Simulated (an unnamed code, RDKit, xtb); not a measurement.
**C4H6F2SSe: which of the isomers drawn lies lowest?**

A sample of isomers of C4H6F2SSe is drawn. Aim: find which of them has the lowest free energy at 298.15 K, then its properties. The sample is small against all isomers, and the most stable one of this formula need not be in it.

Plan: many cheap relaxations first (GFN2-xTB), then density-functional screening, relaxation at B3LYP/def2-SVP, vibrations (at GFN2-xTB) and a final energy. The numbers are computed, not measured.

## (1) Possible bonding patterns

Isomers were taken from a list of plausible structures; this is a sample, not all of them. That gives 13 candidates.

```tsv
label	SMILES	spin
c013	CS/C(=C/F)[Se]CF	singlet
c092	CS/C(=C\F)[Se]CF	singlet
c189	C=C(SC)[Se]C(F)F	singlet
c353	CC(=S)[C@H]([SeH])C(F)F	singlet
c436	CC(=S)C[Se]C(F)F	singlet
c529	C[Se]/C(F)=C/SCF	singlet
c533	FC(F)S[C@@H]1CC[Se]1	singlet
c676	CS[C@@]1(F)C[Se][C@H]1F	singlet
c762	C[Se]/C(F)=C\SCF	singlet
c803	FC(F)[C@@H]1CSC[Se]1	singlet
c806	FC1(F)CC[Se]CS1	singlet
c839	FC1(F)CSCC[Se]1	singlet
c858	FC1(F)CCSC[Se]1	singlet
```

Candidates are built by distance geometry, with a force field where one applies, in up to four conformers (letters a to d).

## (2) Cheap relaxation of all starts

All 42 starts are relaxed the same way. One of them, c803a (taken from a list of plausible isomers, embedded by distance geometry and UFF), in full:

Input file start.xyz:

```xyz
14
c803a
C     -1.839619    -1.339173    -0.613619
C     -1.535269    -0.438245     0.607011
C     -0.793492     0.854318     0.265291
C      1.092520    -0.403871     1.656820
F     -2.603761    -0.560391    -1.535521
F     -2.524432    -2.443583    -0.288233
S      1.012662     0.445309    -0.000832
Se    -0.485469    -1.538840     1.890408
H     -0.889113    -1.591956    -1.186720
H     -2.500909    -0.161496     1.083929
H     -1.147847     1.297554    -0.679876
H     -0.860085     1.507014     1.147952
H      1.979120    -1.051032     1.621200
H      1.110947     0.359573     2.419046
```

On the command line:

```bash
xtb start.xyz --gfn 2 --opt
```

Output, shortened:

```text
* xtb version 6.7.1
[...]
          :  # basis functions                  50          :
[...]
          :  # electrons                        48          :
[...]
          :  Hamiltonian                  GFN2-xTB          :
[...]
          :  net charge                          0          :
          :  unpaired electrons                  0          :
[...]
   *** convergence criteria satisfied after 12 iterations ***
[...]
   *** GEOMETRY OPTIMIZATION CONVERGED AFTER 9 ITERATIONS ***
[...]
   *** convergence criteria satisfied after 3 iterations ***
[...]
         ::                     SUMMARY                     ::
         :::::::::::::::::::::::::::::::::::::::::::::::::::::
         :: total energy             -27.502343239773 Eh    ::
         :: gradient norm              0.000693890507 Eh/a0 ::
         :: HOMO-LUMO gap              3.139537884248 eV    ::
         ::.................................................::
         :: SCC energy               -27.671998703944 Eh    ::
         :: -> isotropic ES            0.029873140253 Eh    ::
         :: -> anisotropic ES          0.000856816437 Eh    ::
         :: -> anisotropic XC         -0.000142266904 Eh    ::
         :: -> dispersion             -0.012592204448 Eh    ::
         :: repulsion energy           0.169655464170 Eh    ::
         :: add. restraining           0.000000000000 Eh    ::
         :: total charge              -0.000000000000 e     ::
         :::::::::::::::::::::::::::::::::::::::::::::::::::::
[...]
        24        2.0000           -0.3864260             -10.5152 (HOMO)
        25                         -0.2710501              -7.3756 (LUMO)
[...]
     #   Z          covCN         q      C6AA      α(0)
     1   6 C        3.522     0.305    17.064     6.087
     2   6 C        3.890    -0.012    20.731     6.473
     3   6 C        3.835    -0.011    20.746     6.480
     4   6 C        3.781     0.002    20.565     6.460
     5   9 F        0.787    -0.227    11.521     4.009
     6   9 F        0.788    -0.209    11.329     3.976
     7  16 S        2.163    -0.160   147.795    20.461
     8  34 Se       2.184    -0.111   239.487    26.965
     9   1 H        0.923     0.069     2.094     2.263
    10   1 H        0.924     0.072     2.058     2.244
    11   1 H        0.925     0.071     2.070     2.250
    12   1 H        0.925     0.062     2.180     2.309
    13   1 H        0.925     0.078     2.000     2.212
    14   1 H        0.925     0.069     2.093     2.262
[...]
     #   Z sym  total        # sym  WBO       # sym  WBO       # sym  WBO
 ---------------------------------------------------------------------------
     1   6 C    3.848 --     2 C    0.982     6 F    0.953     9 H    0.949
                             5 F    0.942
     2   6 C    3.984 --     3 C    1.011     1 C    0.982     8 Se   0.972
                            10 H    0.950
     3   6 C    3.982 --     2 C    1.011     7 S    0.994    12 H    0.972
                            11 H    0.962
     4   6 C    3.969 --     7 S    1.024     8 Se   0.998    14 H    0.961
                            13 H    0.960
     5   9 F    1.043 --     1 C    0.942
     6   9 F    1.073 --     1 C    0.953
     7  16 S    2.150 --     4 C    1.024     3 C    0.994
     8  34 Se   2.176 --     4 C    0.998     2 C    0.972
     9   1 H    0.995 --     1 C    0.949
[...]
molecular dipole:
                 x           y           z       tot (Debye)
 q only:        0.651       0.693       0.576
   full:        0.522       0.951       0.565       3.108
molecular quadrupole (traceless):
[...]
          | TOTAL ENERGY              -27.502343239773 Eh   |
          | GRADIENT NORM               0.000693890507 Eh/α |
          | HOMO-LUMO GAP               3.139537884248 eV   |
           -------------------------------------------------
[...]
```

## (3) What the search left

42 of the 42 relaxations converged. 42 distinct structures remain, the lowest 22 here:

```tsv
label	start	SMILES after	spin	energy (kcal/mol)
c803a	drawn	FC(F)[C@@H]1CSC[Se]1	singlet	0.0
c858b	drawn	FC1(F)CCSC[Se]1	singlet	0.4
c839a	drawn	FC1(F)CSCC[Se]1	singlet	1.3
c858a	drawn	FC1(F)CCSC[Se]1	singlet	1.3
c806a	drawn	FC1(F)CC[Se]CS1	singlet	2.2
c803c	drawn	FC(F)[C@@H]1CSC[Se]1	singlet	2.7
c803b	drawn	FC(F)[C@@H]1CSC[Se]1	singlet	3.6
c353b	drawn	CC(=S)[C@H]([SeH])C(F)F	singlet	12.0
c353a	drawn	CC(=S)[C@H]([SeH])C(F)F	singlet	12.8
c353c	drawn	CC(=S)[C@H]([SeH])C(F)F	singlet	14.3
c676b	drawn	CS[C@@]1(F)C[Se][C@H]1F	singlet	14.5
c353d	drawn	CC(=S)[C@H]([SeH])C(F)F	singlet	14.5
c533c	drawn	FC(F)S[C@@H]1CC[Se]1	singlet	15.3
c436c	drawn	CC(=S)C[Se]C(F)F	singlet	15.5
c676a	drawn	CS[C@@]1(F)C[Se][C@H]1F	singlet	15.7
c676c	drawn	CS[C@@]1(F)C[Se][C@H]1F	singlet	16.3
c436d	drawn	CC(=S)C[Se]C(F)F	singlet	16.4
c436a	drawn	CC(=S)C[Se]C(F)F	singlet	16.9
c533d	drawn	FC(F)S[C@@H]1CC[Se]1	singlet	17.1
c436b	drawn	CC(=S)C[Se]C(F)F	singlet	17.5
c533b	drawn	FC(F)S[C@@H]1CC[Se]1	singlet	20.1
c533a	drawn	FC(F)S[C@@H]1CC[Se]1	singlet	20.4
```

## (4) Second filter: single points

A choice of the minima (the low ones first, few conformers of a pattern, up to a cap) and the lowest that fell apart get a single point at r2SCAN-D4/def2-SVP on the tight-binding geometry, and one at HF/STO-3G for comparison. The lowest singlets are also tried as triplets at the same geometry (label ending in t). Within 30 kcal/mol but not screened, among others: c803b, c353c, c353d, c676c, c436a, c436b, c533b, c533a, c762d, c529c and 9 more. The first, c803a:

Input file input.yaml:

```yaml
crystal:
  periodic: [false, false, false]
  atoms:
    - {symbol: C, position_ang: [-1.812450, -1.276921, -0.631249]}
    - {symbol: C, position_ang: [-1.562032, -0.429372, 0.604697]}
    - {symbol: C, position_ang: [-0.782089, 0.831199, 0.276599]}
    - {symbol: C, position_ang: [1.094156, -0.408082, 1.619605]}
    - {symbol: F, position_ang: [-2.615388, -0.620173, -1.505870]}
    - {symbol: F, position_ang: [-2.467581, -2.408906, -0.287586]}
    - {symbol: S, position_ang: [0.963475, 0.394639, 0.014094]}
    - {symbol: Se, position_ang: [-0.519623, -1.543435, 1.884066]}
    - {symbol: H, position_ang: [-0.890111, -1.558300, -1.160639]}
    - {symbol: H, position_ang: [-2.526428, -0.191914, 1.064644]}
    - {symbol: H, position_ang: [-1.149775, 1.294399, -0.638410]}
    - {symbol: H, position_ang: [-0.834994, 1.547433, 1.097667]}
    - {symbol: H, position_ang: [1.981651, -1.036060, 1.638507]}
    - {symbol: H, position_ang: [1.136440, 0.340674, 2.410732]}
basis:
  gaussian:
    orbitals: def2-SVP
hamiltonian:
  xc: r2scan
  dispersion: d4
scf:
  lower_state_search: "off"
```

On the command line:

```bash
dft run input.yaml --threads 4 --pin off --max-ram 7830MiB --events-out events.jsonl --progress --plain --runs-dir runs
```

Output, shortened:

```text
Warning: RAYON_NUM_THREADS=4 ignored (pool sized by the plan → 4); use --threads N
Functional definition: r2SCAN
  name "r2SCAN"
[...]
1827 factors; their error is unknown
[...]
mean field -85840.28415319 eV, -3154.5722579955 hartree, gradient 7.4e-6 eV, S^2 0.000000; 0 other end points of the search recorded, 0 dependent functions left out
reference -85840.28416219 eV, -3154.5722583260 hartree; 49, 49 occupied and 115, 115 virtual orbitals, 1827 factors
Total energy: -85840.39766756 eV, -3154.5764295715 hartree
Checks for a lower state left out: stability, starts, cluster_reference, orbital_swaps, neighbouring_geometries, increment
```

Run time: 1.1 s. Hardware: 4 threads of AMD EPYC 9R45 (Zen 5), shared host; peak memory 0.27 GiB.

Relative energies in kcal/mol, each column from its lowest structure that stays in one piece:

```tsv
label	SMILES	spin	GFN2-xTB	HF/STO-3G	r2SCAN-D4/def2-SVP
c803a	FC(F)[C@@H]1CSC[Se]1	singlet	0.0	2.4	0.0
c806a	FC1(F)CC[Se]CS1	singlet	2.2	0.0	1.6
c803c	FC(F)[C@@H]1CSC[Se]1	singlet	2.7	2.6	2.6
c858b	FC1(F)CCSC[Se]1	singlet	0.4	2.5	3.6
c858a	FC1(F)CCSC[Se]1	singlet	1.3	3.1	4.1
c839a	FC1(F)CSCC[Se]1	singlet	1.3	3.8	4.5
c353b	CC(=S)[C@H]([SeH])C(F)F	singlet	12.0	53.4	11.6
c353a	CC(=S)[C@H]([SeH])C(F)F	singlet	12.8	55.6	14.1
c436d	CC(=S)C[Se]C(F)F	singlet	16.4	51.4	20.1
c436c	CC(=S)C[Se]C(F)F	singlet	15.5	49.1	20.3
c676b	CS[C@@]1(F)C[Se][C@H]1F	singlet	14.5	20.1	21.6
c533c	FC(F)S[C@@H]1CC[Se]1	singlet	15.3	20.9	21.6
c533d	FC(F)S[C@@H]1CC[Se]1	singlet	17.1	21.4	23.3
c676a	CS[C@@]1(F)C[Se][C@H]1F	singlet	15.7	21.0	24.1
c762b	C[Se]/C(F)=C\SCF	singlet	27.1	45.9	32.4
c762c	C[Se]/C(F)=C\SCF	singlet	26.4	46.8	32.7
c803at	FC(F)[C@@H]1CSC[Se]1	triplet	–	–	90.0
c806at	FC1(F)CC[Se]CS1	triplet	–	–	94.6
```

## (5) Third filter: density-functional geometries

5 candidates are relaxed at B3LYP/def2-SVP (chosen among the lowest in one piece, one conformer a pattern). The first, c803a:

Edit input.yaml of step 4 so:

```diff
@@ -18,8 +18,6 @@
 basis:
-  gaussian:
-    orbitals: def2-SVP
-hamiltonian:
-  xc: r2scan
-  dispersion: d4
-scf:
-  lower_state_search: "off"
+  gaussian: {orbitals: def2-SVP}
+total_charge: 0
+hamiltonian: {xc: {name: B3LYP}}
+scf: {lower_state_search: "off"}
+relax: {f_tol: 0.006}
```

On the command line:

```bash
dft run input.yaml --threads 4 --pin off --max-ram 7830MiB --events-out events.jsonl --progress --plain --runs-dir runs
```

Output, shortened:

```text
Warning: RAYON_NUM_THREADS=4 ignored (pool sized by the plan → 4); use --threads N
[...]
Functional definition: B3LYP
  name "B3LYP"
[...]
1776 factors; integrals over basis functions are off by at most 3.4e-4 eV
[...]
mean field -85847.07263957 eV, -3154.8217302682 hartree, gradient 2.6e-6 eV, S^2 0.000000; 0 other end points of the search recorded, 0 dependent functions left out
[...]
reference -85847.07288137 eV, -3154.8217391545 hartree; 49, 49 occupied and 115, 115 virtual orbitals, 1776 factors
relax step   1: F+E_penalty+E_count = -85847.07263957 eV  Δ(F+E_penalty+E_count) = +0.000e0 eV  max|allowed force component| = 4.283e-1 eV/Å  Δτ_max = 0.0000 Å  (16 SCF iters, accepted)
[...]
relax step   3: F+E_penalty+E_count = -85847.13113022 eV  Δ(F+E_penalty+E_count) = -6.515e-3 eV  max|allowed force component| = 7.962e-2 eV/Å  Δτ_max = 0.0345 Å  (21 SCF iters, accepted)
[...]
Atom 5 at    -2.540671    -2.399199    -0.296958 Å, force    -0.000062    -0.000815     0.000634 eV/Å
Atom 6 at     0.970762     0.499380     0.059734 Å, force     0.000786     0.000344    -0.000420 eV/Å
Atom 7 at    -0.534847    -1.452533     1.962190 Å, force    -0.000007     0.000036    -0.000181 eV/Å
Atom 8 at    -0.874457    -1.639272    -1.123120 Å, force     0.000245    -0.001209    -0.000006 eV/Å
Atom 9 at    -2.547730    -0.216336     1.029123 Å, force    -0.000155    -0.000555     0.000091 eV/Å
Atom 10 at    -1.177602     1.296893    -0.658637 Å, force     0.000661     0.000076     0.000008 eV/Å
Atom 11 at    -0.954629     1.580603     1.089003 Å, force     0.000527    -0.000334    -0.001032 eV/Å
Atom 12 at     1.973497    -1.102378     1.540815 Å, force     0.000963    -0.000534    -0.000170 eV/Å
Atom 13 at     1.293084     0.274205     2.473317 Å, force     0.000187     0.000229     0.000353 eV/Å
Dipole moment:     0.229407     0.285283     0.226402 e Å
Checks for a lower state left out: stability, starts, cluster_reference, orbital_swaps, neighbouring_geometries, increment
```

It took 17 s on 4 threads of AMD EPYC 9R45 (Zen 5), shared host; peak memory 0.52 GiB.

Energy change by step (eV): 0.0000, -0.0520, -0.0585, -0.0601, -0.0614, -0.0617, -0.0619, -0.0619, -0.0619.

After the run. Bond lengths: C1–C2 1.522 Å, C2–C3 1.528 Å, C1–F5 1.368 Å, C1–F6 1.357 Å, C3–S7 1.830 Å, C4–S7 1.817 Å, C2–Se8 1.989 Å, C4–Se8 1.993 Å, C1–H9 1.102 Å, C2–H10 1.102 Å, C3–H11 1.101 Å, C3–H12 1.100 Å, C4–H13 1.098 Å, C4–H14 1.099 Å. Some angles: C1–C2–C3 113.3°, C1–C2–Se8 110.5°, C3–C2–Se8 108.4°, C2–C1–F5 109.0°, C2–C1–F6 109.9°, F5–C1–F6 107.2°, C2–C3–S7 109.9°, C3–S7–C4 94.4°, S7–C4–Se8 109.6°, C2–Se8–C4 92.8°.

## (6) Ranking at B3LYP/def2-SVP

```tsv
label	spin	r2SCAN-D4/def2-SVP (kcal/mol)	B3LYP/def2-SVP, relaxed (kcal/mol)	time
c803a	singlet	0.0	0.0	17 s
c806a	singlet	1.6	2.9	20 s
c858b	singlet	3.6	4.6	22 s
c839a	singlet	4.5	5.5	12 s
c353b	singlet	11.6	9.3	20 s
```

c803a: Bond lengths: C1–C2 1.522 Å, C2–C3 1.528 Å, C1–F5 1.368 Å, C1–F6 1.357 Å, C3–S7 1.830 Å, C4–S7 1.817 Å, C2–Se8 1.989 Å, C4–Se8 1.993 Å, C1–H9 1.102 Å, C2–H10 1.102 Å, C3–H11 1.101 Å, C3–H12 1.100 Å, C4–H13 1.098 Å, C4–H14 1.099 Å. Some angles: C1–C2–C3 113.3°, C1–C2–Se8 110.5°, C3–C2–Se8 108.4°, C2–C1–F5 109.0°, C2–C1–F6 109.9°, F5–C1–F6 107.2°, C2–C3–S7 109.9°, C3–S7–C4 94.4°, S7–C4–Se8 109.6°, C2–Se8–C4 92.8°.

c806a: Bond lengths: C1–C2 1.525 Å, C2–C3 1.525 Å, C1–F5 1.363 Å, C1–F6 1.362 Å, C1–S7 1.842 Å, C4–S7 1.815 Å, C3–Se8 1.983 Å, C4–Se8 1.984 Å, C2–H9 1.100 Å, C2–H10 1.104 Å, C3–H11 1.099 Å, C3–H12 1.099 Å, C4–H13 1.098 Å, C4–H14 1.098 Å. Some angles: C1–C2–C3 114.9°, C2–C1–F5 109.8°, C2–C1–F6 108.3°, C2–C1–S7 116.3°, F5–C1–F6 106.0°, F5–C1–S7 105.4°, F6–C1–S7 110.6°, C2–C3–Se8 112.8°, C1–S7–C4 99.7°, S7–C4–Se8 114.7°.

c858b: Bond lengths: C1–C2 1.523 Å, C2–C3 1.527 Å, C1–F5 1.363 Å, C1–F6 1.359 Å, C3–S7 1.843 Å, C4–S7 1.825 Å, C1–Se8 1.994 Å, C4–Se8 1.969 Å, C2–H9 1.100 Å, C2–H10 1.104 Å, C3–H11 1.099 Å, C3–H12 1.101 Å, C4–H13 1.099 Å, C4–H14 1.099 Å. Some angles: C1–C2–C3 114.5°, C2–C1–F5 109.7°, C2–C1–F6 108.9°, C2–C1–Se8 115.2°, F5–C1–F6 106.0°, F5–C1–Se8 106.2°, F6–C1–Se8 110.4°, C2–C3–S7 114.4°, C3–S7–C4 100.6°, S7–C4–Se8 115.6°.

c839a: Bond lengths: C1–C2 1.520 Å, C3–C4 1.522 Å, C1–F5 1.356 Å, C1–F6 1.361 Å, C2–S7 1.834 Å, C3–S7 1.838 Å, C1–Se8 1.991 Å, C4–Se8 1.985 Å, C2–H9 1.099 Å, C2–H10 1.102 Å, C3–H11 1.102 Å, C3–H12 1.101 Å, C4–H13 1.101 Å, C4–H14 1.100 Å. Some angles: C1–C2–S7 115.7°, C2–C1–F5 110.3°, C2–C1–F6 109.0°, C2–C1–Se8 113.9°, F5–C1–F6 106.5°, F5–C1–Se8 110.6°, F6–C1–Se8 106.2°, C3–C4–Se8 113.1°, C4–C3–S7 114.6°, C2–S7–C3 102.1°.

## (7) Harmonic analysis of the finalists

The lowest few in one piece go on as finalists. In this search the thermal terms come from GFN2-xTB at its own nearest minimum. The first, c803a:

Input file start.xyz:

```xyz
14
c803a
C     -1.807042    -1.309357    -0.637044
C     -1.563067    -0.443909     0.590813
C     -0.811703     0.849990     0.278554
C      1.127720    -0.406664     1.626422
F     -2.538064    -0.596243    -1.547355
F     -2.540671    -2.399199    -0.296958
S      0.970762     0.499380     0.059734
Se    -0.534847    -1.452533     1.962190
H     -0.874457    -1.639272    -1.123120
H     -2.547730    -0.216336     1.029123
H     -1.177602     1.296893    -0.658637
H     -0.954629     1.580603     1.089003
H      1.973497    -1.102378     1.540815
H      1.293084     0.274205     2.473317
```

On the command line:

```bash
xtb start.xyz --gfn 2 --ohess tight
```

Output, shortened:

```text
* xtb version 6.7.1
[...]
          :  # basis functions                  50          :
[...]
          :  # electrons                        48          :
[...]
          :  Hamiltonian                  GFN2-xTB          :
[...]
          :  net charge                          0          :
          :  unpaired electrons                  0          :
[...]
   *** convergence criteria satisfied after 12 iterations ***
[...]
   *** GEOMETRY OPTIMIZATION CONVERGED AFTER 11 ITERATIONS ***
[...]
   *** convergence criteria satisfied after 3 iterations ***
[...]
         ::                     SUMMARY                     ::
         :::::::::::::::::::::::::::::::::::::::::::::::::::::
         :: total energy             -27.502344603166 Eh    ::
         :: gradient norm              0.000141188142 Eh/a0 ::
         :: HOMO-LUMO gap              3.137631143122 eV    ::
         ::.................................................::
         :: SCC energy               -27.672057487914 Eh    ::
         :: -> isotropic ES            0.029838350607 Eh    ::
         :: -> anisotropic ES          0.000870486462 Eh    ::
         :: -> anisotropic XC         -0.000153918926 Eh    ::
         :: -> dispersion             -0.012594775361 Eh    ::
         :: repulsion energy           0.169712884748 Eh    ::
         :: add. restraining           0.000000000000 Eh    ::
         :: total charge              -0.000000000000 e     ::
         :::::::::::::::::::::::::::::::::::::::::::::::::::::
[...]
        24        2.0000           -0.3863355             -10.5127 (HOMO)
        25                         -0.2710297              -7.3751 (LUMO)
[...]
molecular dipole:
                 x           y           z       tot (Debye)
 q only:        0.648       0.698       0.574
   full:        0.518       0.956       0.563       3.112
molecular quadrupole (traceless):
[...]
          | TOTAL ENERGY              -27.502344603167 Eh   |
          | TOTAL ENTHALPY            -27.398982127226 Eh   |
          | TOTAL FREE ENERGY         -27.443974886499 Eh   |
          | GRADIENT NORM               0.000141145790 Eh/α |
[...]
```

## (8) Thermal terms of the finalists

As xtb prints them, at 298.15 K, with its own treatment of low modes:

```tsv
label	SMILES	spin	lowest mode (cm⁻¹)	zero-point (kcal/mol)	G − E (kcal/mol)
c803a	FC(F)[C@@H]1CSC[Se]1	singlet	63	58.8	36.6
c806a	FC1(F)CC[Se]CS1	singlet	34	58.6	37.0
c858b	FC1(F)CCSC[Se]1	singlet	41	58.7	37.0
c839a	FC1(F)CSCC[Se]1	singlet	66	58.7	37.0
c353b	CC(=S)[C@H]([SeH])C(F)F	singlet	34	55.7	32.3
```

## (9) The final energy

Single points at CCSD(T)/def2-SVP + MP2/def2-TZVPP - MP2/def2-SVP on the refined geometries decide the order.

c803a, CCSD(T)/def2-SVP:

Input file input.yaml:

```yaml
crystal:
  periodic: [false, false, false]
  atoms:
    - {symbol: C, position_ang: [-1.807042, -1.309357, -0.637044]}
    - {symbol: C, position_ang: [-1.563067, -0.443909, 0.590813]}
    - {symbol: C, position_ang: [-0.811703, 0.849990, 0.278554]}
    - {symbol: C, position_ang: [1.127720, -0.406664, 1.626422]}
    - {symbol: F, position_ang: [-2.538064, -0.596243, -1.547355]}
    - {symbol: F, position_ang: [-2.540671, -2.399199, -0.296958]}
    - {symbol: S, position_ang: [0.970762, 0.499380, 0.059734]}
    - {symbol: Se, position_ang: [-0.534847, -1.452533, 1.962190]}
    - {symbol: H, position_ang: [-0.874457, -1.639272, -1.123120]}
    - {symbol: H, position_ang: [-2.547730, -0.216336, 1.029123]}
    - {symbol: H, position_ang: [-1.177602, 1.296893, -0.658637]}
    - {symbol: H, position_ang: [-0.954629, 1.580603, 1.089003]}
    - {symbol: H, position_ang: [1.973497, -1.102378, 1.540815]}
    - {symbol: H, position_ang: [1.293084, 0.274205, 2.473317]}
basis:
  gaussian: {orbitals: def2-SVP}
correlation: {method: ccsd_t, frozen_orbitals: {S: 5, H: 0, C: 1, F: 1, Se: 9}}
```

On the command line:

```bash
dft run input.yaml --threads 4 --pin off --max-ram 7830MiB --events-out events.jsonl --progress --plain --runs-dir runs
```

Output, shortened:

```text
Warning: RAYON_NUM_THREADS=4 ignored (pool sized by the plan → 4); use --threads N
Functional definition: HF
  name "HF"
[...]
1623 factors; integrals over basis functions are off by at most 1.2e-3 eV
[...]
mean field -85729.64498159 eV, -3150.5063434329 hartree, gradient 1.9e-6 eV, S^2 0.000000; 0 other end points of the search recorded, 0 dependent functions left out
20 core orbitals not correlated: weight in the atoms' cores, before any rotation towards them, 1.000 or more for the frozen orbitals, at most 0.000 for the correlated occupied ones
reference -85729.64498159 eV, -3150.5063434329 hartree; 29, 29 occupied and 115, 115 virtual orbitals, 1623 factors
second order -34.89301194 eV of doubles, -0.00000000 eV of singles
cycle   1  -35.27759053 eV  change   -3.8e-1 eV  update   1.3e-1
[...]
cycle   9  -36.30737574 eV  change   -1.8e-5 eV  update   3.6e-5
perturbative correction -1.08310232 eV, -0.0398032760 hartree
Total energy: -85767.03545964 eV, -3151.8804181572 hartree
```

It took 30 s on 4 threads of AMD EPYC 9R45 (Zen 5), shared host; peak memory 1.9 GiB.

(Part 1 of 2 ends here.)
